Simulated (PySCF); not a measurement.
# CH6NO5Si: the cost of one run

Computed with tblite 0.8.0 and PySCF 2.14.0; each step states its level. No surroundings beyond the atoms listed, unless a continuum is named. Atoms count from 0, parts from 1.

## 1. The system as given

14 atoms, charge -1, multiplicity 1; geometry: GFN2-xTB. Parts: 1 = atoms 0–7, `[O-][Si](O)(O)O`, charge -1; 2 = atoms 8–13, `NC=O`, charge 0.

## 2. NMR shieldings: PBE0/pcSseg-1

Job settings and geometry (Å):

```
{"job": {"kind": "nmr", "xc": "PBE0", "basis": "pcSseg-1", "pop": false, "iso": false}, "charge": -1, "multiplicity": 1, "parts": [{"atoms": "0-7", "charge": -1, "multiplicity": 1}, {"atoms": "8-13", "charge": 0, "multiplicity": 1}]}
O     -0.417310     0.523030     1.479240
Si     0.226970    -0.293400     0.166790
O      1.517180     0.677780    -0.215660
O     -0.959160    -0.026750    -1.001330
O      0.597610    -1.787840     0.344090
H     -1.231630     0.134230     1.779070
H      1.355170     1.585910     0.021000
H     -0.925430    -0.683470    -1.688220
N     -0.974940    -3.800690     0.622780
C     -1.214590    -4.724520    -0.289150
O     -1.960360    -5.686130    -0.181000
H     -1.451090    -3.890250     1.507500
H     -0.318300    -2.964710     0.480370
H     -0.645710    -4.544570    -1.223520
```

With the program's defaults for keys left out, this is: GIAO PBE0/pcSseg-1 NMR shielding, non-relativistic, gas phase.

Started as:

```console
$ OMP_NUM_THREADS=1 python cluster_run.py task.json out
```

This one command runs all jobs of the session in turn.

Q: Estimate the wall time and peak memory of this first job on 1 thread of Arm Neoverse V1, shared host.

About 19 s, with a peak of 0.79 GiB.
